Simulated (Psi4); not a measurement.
# TlCl (SMILES [Cl][Tl]): a chain of runs, part 2 of 2

Psi4 1.11. Earlier steps stand in the parts before.

**3. The harmonic vibrations at r2SCAN-3c/def2-mTZVPP (density fitting, core potential) (run 2)**

calc.in

```
memory 1600 MB

molecule system {
  0 1
  Cl
  Tl 1 2.534101
  symmetry c1
}

set {
  reference                  rks
  t                          400.0
  rotational_symmetry_number 1
}

e, wfn = frequencies('r2scan-3c', return_wfn=True)
```

Run with:

```bash
$ psi4 calc.in calc.out -n 1
```

calc.out:

```text
Psi4 1.11 release

         ----------------------------------------------------------
                                   FINDIF
         ----------------------------------------------------------

  Using finite-differences of gradients to determine vibrational frequencies and
  normal modes. Resulting frequencies are only valid at stationary points.
    Generating geometries for use with 3-point formula.
    Displacement size will be 5.00e-03.
    Number of atoms is 2.
    Number of irreps is 1.
    Number of SALCs is 3.
    Translations projected? 1. Rotations projected? 0.
    Index of SALCs per irrep:
      1 :  0  1  2
    Number of SALCs per irrep:
      Irrep 1: 3
    Number of geometries (including reference) is 7.
    Number of displacements per irrep:
      Irrep 1: 6
 7 displacements needed ...

  //>>>>>>>>>>>>>>>>>>>>>>>>>>>>>>>>>>>//
  //    FiniteDifference Computations  //
  //<<<<<<<<<<<<<<<<<<<<<<<<<<<<<<<<<<<//

    -----------------------------------------------------------------------
                               Psi4 1.11 release

    h
    h
    h

    -----------------------------------------------------------------------

    Memory:     1.5 GiB
    Threads:    1
                ecpint, einsums, f̶o̶r̶t̶e̶, gauxc, gcp, g̶d̶m̶a̶, geometric, g̶p̶u̶_̶d̶f̶c̶c̶,
                i̶n̶t̶e̶g̶r̶a̶t̶o̶r̶x̶x̶, i̶p̶i̶, libefp, m̶d̶i̶, m̶p̶2̶d̶, m̶r̶c̶c̶, ooo,
                o̶p̶e̶n̶f̶e̶r̶m̶i̶o̶n̶p̶s̶i̶4̶, pcmsolver, p̶s̶i̶4̶f̶o̶c̶k̶c̶i̶, p̶s̶i̶x̶a̶s̶,
                p̶y̶e̶i̶n̶s̶u̶m̶s̶, r̶e̶s̶p̶, s̶i̶m̶i̶n̶t̶, s̶n̶s̶m̶p̶2̶,
                v̶2̶r̶d̶m̶_̶c̶a̶s̶s̶c̶f̶

gradient() will perform analytic gradient computation.

   => Loading Basis Set <=

    Name: DEF2-MTZVPP
    Role: ORBITAL
    Keyword: BASIS

    !!!  WARNING: ECP capability is in beta. Please check occupations closely.  !!!

   => R2SCAN3C: Empirical Dispersion <=

        a1 =       0.420000
        a2 =       5.650000
       alp =      16.000000
        s6 =       1.000000
        s8 =       0.000000
        s9 =       2.000000
        ga =       2.000000
        gc =       1.000000
        wf =       6.000000

         ---------------------------------------------------------
                                   SCF
                              RKS Reference
                        1 Threads,   1525 MiB Core
         ---------------------------------------------------------

  ==> Geometry <==

    Molecular point group: c1
    Full point group: C_inf_v

    Geometry (in Bohr), charge = 0, multiplicity = 1:

       Center              X                  Y                   Z               Mass
    ------------   -----------------  -----------------  -----------------  -----------------
         CL           0.000000000000     0.000000000000    -4.090853038897    34.968852682000
         TL           0.000000000000     0.000000000000     0.697903825352   204.974427800000

  Running in c1 symmetry.

  Rotational constants: A = ************  B =      0.08788  C =      0.08788 [cm^-1]
  Rotational constants: A = ************  B =   2634.49200  C =   2634.49200 [MHz]
  Nuclear repulsion =   74.549619059851992

  Charge       = 0
  Multiplicity = 1
  Electrons    = 38
  Nalpha       = 19
  Nbeta        = 19

  ==> Algorithm <==

  SCF Algorithm Type is DF.
  DIIS enabled.
  MOM disabled.
  Fractional occupation disabled.
  Guess Type is SAD.
  Energy threshold   = 1.00e-08
  Density threshold  = 1.00e-08
  Integral threshold = 1.00e-12

  ==> Primary Basis <==

  Basis Set: DEF2-MTZVPP
    Blend: DEF2-MTZVPP
    Number of shells: 25
    Number of basis functions: 63
    Number of Cartesian functions: 68
    Spherical Harmonics?: true
    Max angular momentum: 2

  Core potential: DEF2-MTZVPP
    Number of shells: 4
    Number of ECP primitives: 26
    Number of ECP core electrons: 60
    Max angular momentum: 3

  ==> DFT Potential <==

   => LibXC <=

    Version 7.1.2

   => Composite Functional: R2SCAN3C <=

    Deriv               =              1
    GGA                 =           TRUE
    Meta                =           TRUE

    Exchange Hybrid     =          FALSE
    MP2 Hybrid          =          FALSE

   => Exchange Functionals <=

    1.0000   XC_MGGA_X_R2SCAN

   => Correlation Functionals <=

    1.0000   XC_MGGA_C_R2SCAN

   => LibXC Density Thresholds  <==

    XC_MGGA_C_R2SCAN:  1.00E-15
    XC_MGGA_X_R2SCAN:  1.00E-11

   => Molecular Quadrature <=

    Radial Scheme          =       TREUTLER
    Pruning Scheme         =           NONE
    Nuclear Scheme         =       TREUTLER

    Blocking Scheme        =         OCTREE
    BS radius alpha        =              1
    Pruning alpha          =              1
    Radial Points          =             75
    Spherical Points       =            302
    Total Points           =          42683
    Total Blocks           =            419
    Max Points             =            256
    Max Functions          =             61
    Weights Tolerance      =       1.00E-15

   => Loading Basis Set <=

    Name: (DEF2-MTZVPP AUX)
    Role: JKFIT
    Keyword: DF_BASIS_SCF

  ==> Integral Setup <==

  DFHelper Memory: AOs need 0.013 GiB; user supplied 0.962 GiB.
  SCF_SUBTYPE=INCORE selected. In-core MEM_DF algorithm will be used.
  Using in-core AOs.

  ==> MemDFJK: Density-Fitted J/K Matrices <==

    J tasked:                   Yes
    K tasked:                    No
    wK tasked:                   No
    Memory [MiB]:               984
    Algorithm:                 Core
    Schwarz Cutoff:           1E-12
    Mask sparsity (%):       1.6125
    Fitting Condition:        1E-10

   => Auxiliary Basis Set <=

[... 31 lines left out ...]
   @DF-RKS iter   1:  -632.71289207004543   -8.82208e-01   8.68145e-03 DIIS/ADIIS
[... 3 lines left out ...]
   @DF-RKS iter   5:  -632.85715707389011   -4.61185e-04   1.07611e-04 DIIS/ADIIS
[... 3 lines left out ...]
   @DF-RKS iter   9:  -632.85719393014767   -3.87627e-09   9.05617e-08 DIIS
[... 30 lines left out ...]
    Final Occupation by Irrep:
[... 11 lines left out ...]
    Two-Electron Energy =                 422.7386892738160213
[... 3 lines left out ...]
    Total Energy =                       -632.8571939301741622
[... 93 lines left out ...]
    Weights Tolerance      =       1.00E-15
[... 103 lines left out ...]
   @DF-RKS iter   1:  -632.71512372264249   -8.53836e-01   8.61368e-03 DIIS/ADIIS
[... 3 lines left out ...]
   @DF-RKS iter   5:  -632.85716035372366   -5.36853e-04   1.03163e-04 DIIS/ADIIS
[... 3 lines left out ...]
   @DF-RKS iter   9:  -632.85719393018496   -3.51361e-09   9.04566e-08 DIIS
[... 9 lines left out ...]
    Final Occupation by Irrep:
[... 11 lines left out ...]
    Two-Electron Energy =                 422.7386880533445606
[... 3 lines left out ...]
    Total Energy =                       -632.8571939302124747
[... 56 lines left out ...]
    Weights Tolerance      =       1.00E-15
[... 60 lines left out ...]
   @DF-RKS iter   2:  -632.68641731246100    2.87064e-02   9.80892e-03 DIIS/ADIIS
[... 3 lines left out ...]
   @DF-RKS iter   6:  -632.85719227689447   -3.19232e-05   2.40478e-05 DIIS
[... 3 lines left out ...]
   @DF-RKS iter  10:  -632.85719393020952   -2.39879e-11   3.25866e-08 DIIS
[... 14 lines left out ...]
  @DF-RKS Final Energy:  -632.85719393021270
[... 6 lines left out ...]
    DFT Exchange-Correlation Energy =     -43.2810206252732499
[... 17 lines left out ...]
 Dipole X            :         -0.0108338            0.0104856           -0.0003483
[... 111 lines left out ...]
    Weights Tolerance      =       1.00E-15
[... 7 lines left out ...]
   @DF-RKS iter   2:  -632.69222311587635    2.47744e-02   9.70145e-03 DIIS/ADIIS
[... 3 lines left out ...]
   @DF-RKS iter   6:  -632.85719236834393   -2.95851e-05   2.33594e-05 DIIS
[... 3 lines left out ...]
   @DF-RKS iter  10:  -632.85719393034981   -2.23963e-11   1.07878e-08 DIIS
[... 14 lines left out ...]
  @DF-RKS Final Energy:  -632.85719393034969
[... 6 lines left out ...]
    DFT Exchange-Correlation Energy =     -43.2810207007363701
[... 17 lines left out ...]
 Dipole X            :          0.0000001            0.0000000            0.0000001
[... 98 lines left out ...]
                           Total Energy        Delta E     RMS |[F,P]|
[... 4 lines left out ...]
   @DF-RKS iter   3:  -632.85275242709440   -1.60411e-01   1.16181e-03 DIIS/ADIIS
[... 3 lines left out ...]
   @DF-RKS iter   7:  -632.85719379876593   -1.42870e-06   7.12437e-06 DIIS
[... 3 lines left out ...]
  Energy and wave function converged.
[... 17 lines left out ...]
    One-Electron Energy =               -1086.8646397361194431
[... 3 lines left out ...]
    VV10 Nonlocal Energy =                  0.0000000000000000
[... 17 lines left out ...]
 Dipole Z            :         56.7110377          -54.8885213            1.8225164
[... 131 lines left out ...]
   @DF-RKS iter SAD:  -631.79101382803776   -6.31791e+02   0.00000e+00
[... 3 lines left out ...]
   @DF-RKS iter   4:  -632.85676636488881   -7.71297e-03   4.66314e-04 DIIS/ADIIS
[... 3 lines left out ...]
   @DF-RKS iter   8:  -632.85719351695218   -1.48811e-07   1.26077e-06 DIIS
[... 3 lines left out ...]
  Energy and wave function converged.
[... 17 lines left out ...]
    One-Electron Energy =               -1086.8364620955542250
[... 3 lines left out ...]
    VV10 Nonlocal Energy =                  0.0000000000000000
[... 17 lines left out ...]
 Dipole Z            :         56.7228683          -54.8990069            1.8238614
[... 115 lines left out ...]
   @DF-RKS iter   1:  -632.71540896499391   -8.49801e-01   8.60498e-03 DIIS/ADIIS
[... 3 lines left out ...]
   @DF-RKS iter   5:  -632.85716116398874   -5.50858e-04   1.02515e-04 DIIS/ADIIS
[... 3 lines left out ...]
   @DF-RKS iter   9:  -632.85719426585069   -3.45301e-09   8.93915e-08 DIIS
[... 30 lines left out ...]
    Final Occupation by Irrep:
[... 11 lines left out ...]
    Two-Electron Energy =                 422.7527048390870732
[... 3 lines left out ...]
    Total Energy =                       -632.8571942658772969
[... 56 lines left out ...]
    Weights Tolerance      =       1.00E-15
[... 7 lines left out ...]
	total time  =          0 seconds =       0.00 minutes

    Psi4 run time: 0:00:02.40

  //>>>>>>>>>>>>>>>>>>>>>>>>>>>>>>>>>>>//
  //      FiniteDifference Results     //
  //<<<<<<<<<<<<<<<<<<<<<<<<<<<<<<<<<<<//

  Computing second-derivative from gradients using projected,
  symmetry-adapted, cartesian coordinates.

  7 gradients passed in, including the reference geometry.
  Generating complete list of displacements from unique ones.

-------------------------------------------------------------

  ==> Harmonic Vibrational Analysis <==

  non-mass-weighted Hessian:       Symmetric? True   Hermitian? True   Lin Dep Dim?  3 (0)
  projection of translations (True) and rotations (True) removed 5 degrees of freedom (5)
  total projector:                 Symmetric? True   Hermitian? True   Lin Dep Dim?  5 (5)
  mass-weighted Hessian:           Symmetric? True   Hermitian? True   Lin Dep Dim?  3 (0)
  pre-proj  low-frequency mode:    0.0000i [cm^-1]
  pre-proj  low-frequency mode:    0.0000i [cm^-1]
  pre-proj  low-frequency mode:    0.0000i [cm^-1]
  pre-proj  low-frequency mode:    0.0000i [cm^-1]
  pre-proj  low-frequency mode:    0.0000  [cm^-1]
  pre-proj  all modes:['5.1880i' '4.1143i' '0.0000i' '0.0000i' '0.0000' '277.6160']
  projected mass-weighted Hessian: Symmetric? True   Hermitian? True   Lin Dep Dim?  5 (5)
  post-proj low-frequency mode:    0.0000i [cm^-1] (TR)
  post-proj low-frequency mode:    0.0000i [cm^-1] (TR)
  post-proj low-frequency mode:    0.0000i [cm^-1] (TR)
  post-proj low-frequency mode:    0.0000i [cm^-1] (TR)
  post-proj low-frequency mode:    0.0000  [cm^-1] (TR)
  post-proj  all modes:['0.0000i' '0.0000i' '0.0000i' '0.0000i' '0.0000' '277.6160']

  Vibration                       6
  Freq [cm^-1]                 277.6160
  Irrep                           A
  Reduced mass [u]             39.7769
  Force const [mDyne/A]         1.8062
  Turning point v=0 [a0]        0.1044
  RMS dev v=0 [a0 u^1/2]        0.4657
  IR activ [km/mol]            70.5650
  Char temp [K]                399.4276
  ----------------------------------------------------------------------------------
      1   CL              -0.00 -0.00  0.99
      2   TL              -0.00 -0.00 -0.17

  ==> Thermochemistry Components <==

  Entropy, S
    Electronic S                             0.000 [cal/(mol K)]        0.000 [J/(mol K)]       0.00000000 [mEh/K] (multiplicity = 1)
    Translational S                         43.787 [cal/(mol K)]      183.204 [J/(mol K)]       0.06977875 [mEh/K] (mol. weight = 239.9433 [u], P = 101325.00 [Pa])
    Rotational S                            18.003 [cal/(mol K)]       75.325 [J/(mol K)]       0.02868967 [mEh/K] (symmetry no. = 1)
    Vibrational S                            2.071 [cal/(mol K)]        8.663 [J/(mol K)]       0.00329972 [mEh/K]
  Total S                                   63.860 [cal/(mol K)]      267.192 [J/(mol K)]       0.10176815 [mEh/K]
  Correction S                               0.000 [cal/(mol K)]        0.000 [J/(mol K)]       0.00000000 [mEh/K]

  Constant volume heat capacity, Cv
    Electronic Cv                            0.000 [cal/(mol K)]        0.000 [J/(mol K)]       0.00000000 [mEh/K]
    Translational Cv                         2.981 [cal/(mol K)]       12.472 [J/(mol K)]       0.00475022 [mEh/K]
    Rotational Cv                            1.987 [cal/(mol K)]        8.314 [J/(mol K)]       0.00316681 [mEh/K]
    Vibrational Cv                           1.830 [cal/(mol K)]        7.657 [J/(mol K)]       0.00291628 [mEh/K]
  Total Cv                                   6.798 [cal/(mol K)]       28.443 [J/(mol K)]       0.01083331 [mEh/K]
  Correction Cv                              0.000 [cal/(mol K)]        0.000 [J/(mol K)]       0.00000000 [mEh/K]

  Constant pressure heat capacity, Cp
    Electronic Cp                            0.000 [cal/(mol K)]        0.000 [J/(mol K)]       0.00000000 [mEh/K]
    Translational Cp                         4.968 [cal/(mol K)]       20.786 [J/(mol K)]       0.00791703 [mEh/K]
    Rotational Cp                            1.987 [cal/(mol K)]        8.314 [J/(mol K)]       0.00316681 [mEh/K]
    Vibrational Cp                           1.830 [cal/(mol K)]        7.657 [J/(mol K)]       0.00291628 [mEh/K]
  Total Cp                                   8.785 [cal/(mol K)]       36.757 [J/(mol K)]       0.01400012 [mEh/K]
  Correction Cp                              0.000 [cal/(mol K)]        0.000 [J/(mol K)]       0.00000000 [mEh/K]

  ==> Thermochemistry Energy Analysis <==

  Raw electronic energy, E_e
  Total E_e, Electronic energy at well bottom                                          -632.85719393 [Eh]

  Zero-point vibrational energy, ZPVE = Sum_i omega_i / 2,  E_0 = E_e + ZPVE
    Vibrational ZPVE                         0.397 [kcal/mol]        1.661 [kJ/mol]       0.00063246 [Eh]         138.808 [cm^-1]
  Correction ZPVE to E_e                     0.397 [kcal/mol]        1.661 [kJ/mol]       0.00063246 [Eh]         138.808 [cm^-1]
  Total E_0, Enthalpy at 0 [K]                                                         -632.85656147 [Eh]
  *** Absolute enthalpy, not an enthalpy of formation ***

  Thermal (internal) energy, E (includes ZPVE and finite-temperature corrections)
    Electronic contrib to E beyond E_e       0.000 [kcal/mol]        0.000 [kJ/mol]       0.00000000 [Eh]
    Translational contrib to E               1.192 [kcal/mol]        4.989 [kJ/mol]       0.00190009 [Eh]
    Rotational contrib to E                  0.795 [kcal/mol]        3.326 [kJ/mol]       0.00126672 [Eh]
    Vibrational contrib to E                 0.860 [kcal/mol]        3.598 [kJ/mol]       0.00137027 [Eh]
  Correction E                               2.847 [kcal/mol]       11.912 [kJ/mol]       0.00453708 [Eh]
  Total E, Thermal (internal) energy at  400.00 [K]                                    -632.85265685 [Eh]

  Enthalpy, H_trans = E_trans + k_B * T = E_trans + P * V
    Electronic contrib to H beyond E_e       0.000 [kcal/mol]        0.000 [kJ/mol]       0.00000000 [Eh]
    Translational contrib to H               1.987 [kcal/mol]        8.314 [kJ/mol]       0.00316681 [Eh]
    Rotational contrib to H                  0.795 [kcal/mol]        3.326 [kJ/mol]       0.00126672 [Eh]
    Vibrational contrib to H                 0.860 [kcal/mol]        3.598 [kJ/mol]       0.00137027 [Eh]
  Correction H                               3.642 [kcal/mol]       15.238 [kJ/mol]       0.00580381 [Eh]
  Total H, Enthalpy at  400.00 [K]                                                     -632.85139012 [Eh]
  *** Absolute enthalpy, not an enthalpy of formation ***

  Gibbs free energy, G = H - T * S
    Electronic contrib to G beyond E_e       0.000 [kcal/mol]        0.000 [kJ/mol]       0.00000000 [Eh]
    Translational contrib to G             -15.528 [kcal/mol]      -64.967 [kJ/mol]      -0.02474469 [Eh]
    Rotational contrib to G                 -6.406 [kcal/mol]      -26.804 [kJ/mol]      -0.01020915 [Eh]
    Vibrational contrib to G                 0.032 [kcal/mol]        0.132 [kJ/mol]       0.00005038 [Eh]
  Correction G                             -21.902 [kcal/mol]      -91.639 [kJ/mol]      -0.03490345 [Eh]
  Total G, Gibbs energy at  400.00 [K]                                                 -632.89209738 [Eh]
  *** Absolute Gibbs energy, not a free energy of formation ***

    Psi4 run time: 0:00:18.67

[set-up sections that repeat, and orbital energies of the middle runs, are left out above]
```

On the terminal:

```text
Warning: used thermodynamics relations inappropriate for low-frequency modes: ['277.6160']
```

Wall time 20 s (1 thread of Intel Xeon 6975P-C (Granite Rapids), shared host); peak memory 0.41 GiB.

**4. Summary of results**

The summary covers parts 1 to 2.

| quantity | value |
| --- | --- |
| run 1, r2SCAN-3c/def2-mTZVPP: total energy at the end | -632.85719 Eh |
| run 1, r2SCAN-3c/def2-mTZVPP: dipole moment | 4.63 D |
| run 1, r2SCAN-3c/def2-mTZVPP: HOMO energy | -6.72 eV |
| run 1, r2SCAN-3c/def2-mTZVPP: LUMO energy | -2.20 eV |
| run 1, r2SCAN-3c/def2-mTZVPP: HOMO–LUMO gap | 4.52 eV |
| run 1, r2SCAN-3c/def2-mTZVPP: bond length | 2.534 Å |
| run 2, r2SCAN-3c/def2-mTZVPP: harmonic wavenumber | 278 cm⁻¹ |
| run 2, r2SCAN-3c/def2-mTZVPP: zero-point energy | 1.7 kJ/mol |
| run 2, r2SCAN-3c/def2-mTZVPP: ideal-gas entropy at 400 K (symmetry number 1 as used) | 63.9 cal/(mol K) |

The optimisation (run 1, r2SCAN-3c/def2-mTZVPP) took 2 steps and changed the energy by -0.010 eV. Experiment gives 2.485 Å for the bond length (Huber and Herzberg, Constants of Diatomic Molecules), so the computed value is 0.049 Å (2.0 %) too high. The one mode (run 2, r2SCAN-3c/def2-mTZVPP) is real, so the shape is a minimum at this level.
